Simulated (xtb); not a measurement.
# doublet C3H5ClSi+: levels of theory compared

Wanted: a comparison of 3 runs (GFN2-xTB, GFN0-xTB, GFN1-xTB) of doublet C3H5ClSi+. 

The calculation is run with xtb 6.7.1.

6 further runs of the same task are left out: 6 set aside as unsound or not needed.

## Step 1: The molecule

C3H5ClSi+: 10 atoms, total charge +1, spin state doublet. SMILES of the parent species: `ClC1C=C[SiH2]1`. The coordinates come from a GFN2-xTB relaxation. That shape belongs to the parent species and isn't relaxed for this state.

Bond lengths: Cl1–C2 1.794 Å, C2–C3 1.496 Å, C3–C4 1.337 Å, C2–Si5 1.948 Å, C4–Si5 1.890 Å, C2–H6 1.089 Å, C3–H7 1.079 Å, C4–H8 1.078 Å, Si5–H9 1.461 Å, Si5–H10 1.457 Å. Some angles: Cl1–C2–C3 112.2°, Cl1–C2–Si5 116.4°, C3–C2–Si5 87.9°, C2–C3–C4 105.1°, C3–C4–Si5 95.2°, C2–Si5–C4 71.8°, Cl1–C2–H6 105.5°, C3–C2–H6 114.3°, Si5–C2–H6 120.0°, C2–C3–H7 125.1°.

## Step 2: Energy and forces at GFN2-xTB (run 1)

File xcontrol:

```
$chrg 1
$spin 1
$end
```

File coord:

```
$coord
     -0.748407134397      0.389963883078     -4.617583580046  cl
     -1.395997380045     -0.047054180503     -1.319066629511  c
      0.079217319144     -2.191590975773     -0.214181558965  c
      1.499762241548     -1.148386565935      1.595949301291  c
      0.372238252029      2.190003605829      1.009246031379  si
     -3.437751971397     -0.266356897266     -1.185274019888  h
     -0.040005502058     -4.133851486664     -0.823958384859  h
      2.777500560714     -2.116436567797      2.851615619322  h
     -1.219402473699      3.388581297634      2.919683554331  h
      2.112827190899      3.935108990137     -0.216411435792  h
$end
```

Run with:

```console
$ xtb --gfn 2 --grad --input xcontrol -- coord > run.log
```

Standard output:

```text
* xtb version 6.7.1
[...]
          :  # basis functions                  37          :
[...]
          :  # electrons                        27          :
[...]
          :  Hamiltonian                  GFN2-xTB          :
[...]
          :  net charge                          1          :
          :  unpaired electrons                  1          :
[...]
   *** convergence criteria satisfied after 17 iterations ***
[...]
         ::                     SUMMARY                     ::
         :::::::::::::::::::::::::::::::::::::::::::::::::::::
         :: total energy             -14.690632399046 Eh    ::
         :: gradient norm              0.071373536213 Eh/a0 ::
         :: HOMO-LUMO gap              4.140917347438 eV    ::
         ::.................................................::
         :: SCC energy               -14.852293002236 Eh    ::
         :: -> isotropic ES            0.111352260186 Eh    ::
         :: -> anisotropic ES         -0.012525664314 Eh    ::
         :: -> anisotropic XC          0.001251671922 Eh    ::
         :: -> dispersion             -0.006055117098 Eh    ::
         :: repulsion energy           0.161660603190 Eh    ::
         :: add. restraining           0.000000000000 Eh    ::
         :: total charge               1.000000000000 e     ::
         :::::::::::::::::::::::::::::::::::::::::::::::::::::
[...]
        14        1.0751           -0.5983857             -16.2829 (HOMO)
        15                         -0.4462098             -12.1420 (LUMO)
[...]
     #   Z          covCN         q      C6AA      α(0)
     1  17 cl       0.937     0.098    96.302    15.013
     2   6 c        3.744    -0.024    21.069     6.548
     3   6 c        3.313    -0.016    26.356     8.190
     4   6 c        2.872    -0.097    30.441     9.044
     5  14 si       4.010     0.558    95.297    18.667
     6   1 h        0.925     0.145     1.424     1.866
     7   1 h        0.926     0.122     1.600     1.978
     8   1 h        0.926     0.135     1.494     1.912
     9   1 h        0.919     0.048     2.348     2.396
    10   1 h        0.920     0.031     2.578     2.511
[...]
     #   Z sym  total        # sym  WBO       # sym  WBO       # sym  WBO
 ---------------------------------------------------------------------------
     1  17 cl   1.375 --     2 c    1.133
     2   6 c    3.776 --     1 cl   1.133     3 c    1.070     6 h    0.932
                             5 si   0.532
     3   6 c    3.951 --     4 c    1.854     2 c    1.070     7 h    0.934
     4   6 c    3.899 --     3 c    1.854     8 h    0.933     5 si   0.895
     5  14 si   3.301 --     4 c    0.895    10 h    0.882     9 h    0.855
                             2 c    0.532
     6   1 h    0.972 --     2 c    0.932
     7   1 h    0.973 --     3 c    0.934
     8   1 h    0.972 --     4 c    0.933
     9   1 h    0.986 --     5 si   0.855
    10   1 h    0.995 --     5 si   0.882
 ---------------------------------------------------------------------------
[...]
molecular dipole:
                 x           y           z       tot (Debye)
 q only:       -0.101       0.861       0.237
   full:       -0.291       0.606      -0.555       2.216
molecular quadrupole (traceless):
[...]
          | TOTAL ENERGY              -14.690632399046 Eh   |
          | GRADIENT NORM               0.071373536213 Eh/α |
          | HOMO-LUMO GAP               4.140917347438 eV   |
           -------------------------------------------------
[...]
```

Standard error:

```text
normal termination of xtb
```

It took 0.038 s on 1 thread of Intel Xeon Platinum 8375C at 2.90GHz (Ice Lake), shared host.

## Step 3: Energy and forces at GFN0-xTB (run 2)

xcontrol is that of step 2.

File mol.xyz:

```xyz
10

Cl    -0.39604     0.20636    -2.44352
C     -0.73873    -0.02490    -0.69802
C      0.04192    -1.15974    -0.11334
C      0.79364    -0.60770     0.84454
Si     0.19698     1.15890     0.53407
H     -1.81918    -0.14095    -0.62722
H     -0.02117    -2.18754    -0.43602
H      1.46979    -1.11997     1.50901
H     -0.64528     1.79316     1.54503
H      1.11806     2.08237    -0.11452
```

Run with:

```console
$ xtb mol.xyz --json --grad --gfn 0 -I xcontrol > xtb.out
```

Standard output, cut to the lines that bear on the results:

```text
* xtb version 6.7.1
[...]
          :  # basis functions                  42          :
[...]
          :  # electrons                        27          :
[...]
 Zeroth order Hamiltonian       ...        0 min,  0.000 sec (  9.715%)
[...]
         ::                     SUMMARY                     ::
         :::::::::::::::::::::::::::::::::::::::::::::::::::::
         :: total energy             -13.386044623803 Eh    ::
         :: gradient norm              0.078855579927 Eh/a0 ::
         :: HOMO-LUMO gap              3.489190468461 eV    ::
         ::.................................................::
         :: H0 energy                -14.875757671161 Eh    ::
         :: repulsion energy           0.169836480860 Eh    ::
         :: electrostat energy         1.322427903594 Eh    ::
         :: -> Gsolv                   0.000000000000 Eh    ::
         ::    -> Gsasa                0.000000000000 Eh    ::
         ::    -> Gshift               0.000000000000 Eh    ::
         :: dispersion energy         -0.002551337096 Eh    ::
         :: short-range corr.          0.000000000000 Eh    ::
         :: add. restraining           0.000000000000 Eh    ::
         :: total charge               1.000000000000 e     ::
         :::::::::::::::::::::::::::::::::::::::::::::::::::::
[...]
        14        1.0000           -0.4088027             -11.1241 (HOMO)
        15                         -0.2805773              -7.6349 (LUMO)
[...]
          | TOTAL ENERGY              -13.386044623803 Eh   |
          | GRADIENT NORM               0.078855579927 Eh/α |
          | HOMO-LUMO GAP               3.489190468461 eV   |
           -------------------------------------------------
[...]
```

Standard error:

```text
normal termination of xtb
```

Wall time 0.034 s (1 thread of Intel Xeon Platinum 8375C at 2.90GHz (Ice Lake), shared host).

## Step 4: Energy and forces at GFN1-xTB (run 3)

File in.coord:

```
$coord angs
    -0.3960400     0.2063600    -2.4435200  Cl
    -0.7387300    -0.0249000    -0.6980200  C
     0.0419200    -1.1597400    -0.1133400  C
     0.7936400    -0.6077000     0.8445400  C
     0.1969800     1.1589000     0.5340700  Si
    -1.8191800    -0.1409500    -0.6272200  H
    -0.0211700    -2.1875400    -0.4360200  H
     1.4697900    -1.1199700     1.5090100  H
    -0.6452800     1.7931600     1.5450300  H
     1.1180600     2.0823700    -0.1145200  H
$end
```

Run with:

```console
$ xtb in.coord --grad --gfn 1 --chrg 1 -u 1 --json > xtb.out 2> xtb.err
```

Standard output:

```text
* xtb version 6.7.1
[...]
          :  # basis functions                  42          :
[...]
          :  # electrons                        27          :
[...]
          :  Hamiltonian                  GFN1-xTB          :
[...]
          :  net charge                          1          :
          :  unpaired electrons                  1          :
[...]
   *** convergence criteria satisfied after 14 iterations ***
[...]
         ::                     SUMMARY                     ::
         :::::::::::::::::::::::::::::::::::::::::::::::::::::
         :: total energy             -14.558755325542 Eh    ::
         :: gradient norm              0.068440748505 Eh/a0 ::
         :: HOMO-LUMO gap              4.031904550625 eV    ::
         ::.................................................::
         :: SCC energy               -14.712892651591 Eh    ::
         :: -> electrostatic           0.097792948958 Eh    ::
         :: repulsion energy           0.158150332276 Eh    ::
         :: dispersion energy         -0.004013006227 Eh    ::
         :: halogen bond corr.         0.000000000000 Eh    ::
         :: add. restraining           0.000000000000 Eh    ::
         :: total charge               1.000000000031 e     ::
         :::::::::::::::::::::::::::::::::::::::::::::::::::::
[...]
        14        1.0386           -0.6183898             -16.8272 (HOMO)
        15                         -0.4702200             -12.7953 (LUMO)
[...]
     #   Z sym  total        # sym  WBO       # sym  WBO       # sym  WBO
 ---------------------------------------------------------------------------
     1  17 Cl   1.449 --     2 C    1.131     5 Si   0.144     4 C    0.102
     2   6 C    3.816 --     1 Cl   1.131     3 C    1.016     6 H    0.912
                             5 Si   0.663
     3   6 C    3.964 --     4 C    1.772     2 C    1.016     7 H    0.954
                             5 Si   0.195
     4   6 C    3.915 --     3 C    1.772     5 Si   0.981     8 H    0.932
                             1 Cl   0.102
     5  14 Si   3.841 --     4 C    0.981    10 H    0.904     9 H    0.892
                             2 C    0.663     3 C    0.195     1 Cl   0.144
     6   1 H    0.993 --     2 C    0.912
     7   1 H    0.987 --     3 C    0.954
     8   1 H    0.983 --     4 C    0.932
     9   1 H    0.989 --     5 Si   0.892
[...]
          | TOTAL ENERGY              -14.558755325542 Eh   |
          | GRADIENT NORM               0.068440748505 Eh/α |
          | HOMO-LUMO GAP               4.031904550625 eV   |
           -------------------------------------------------
[...]
```

Standard error:

```text
normal termination of xtb
```

It took 0.038 s on 1 thread of Intel Xeon Platinum 8375C at 2.90GHz (Ice Lake), shared host.

## Step 5: The series

| run | level | energy (Eh) | HOMO energy (eV) | LUMO energy (eV) | dispersion energy (kJ/mol) | wall time |
| --- | --- | --- | --- | --- | --- | --- |
| 1 | GFN2-xTB | -14.690632 | -16.28 | -12.14 | -15.90 | 0.038 s |
| 2 | GFN0-xTB | -13.386045 | -11.12 | -7.63 | -6.70 | 0.034 s |
| 3 | GFN1-xTB | -14.558755 | -16.83 | -12.80 | -10.54 | 0.038 s |

## Step 6: Summary of results

```
                          quantity          value
               run 3: total energy   -14.55876 Eh
run 3: HOMO energy (partly filled)      -16.83 eV
                run 3: LUMO energy      -12.80 eV
          run 3: dispersion energy  -10.54 kJ/mol
   run 3: largest force on an atom     2.869 eV/Å
```

What this shows: Force-field and semi-empirical energies have zeros of their own, so their totals don't compare. All runs together took 0.11 s, the longest 0.038 s.
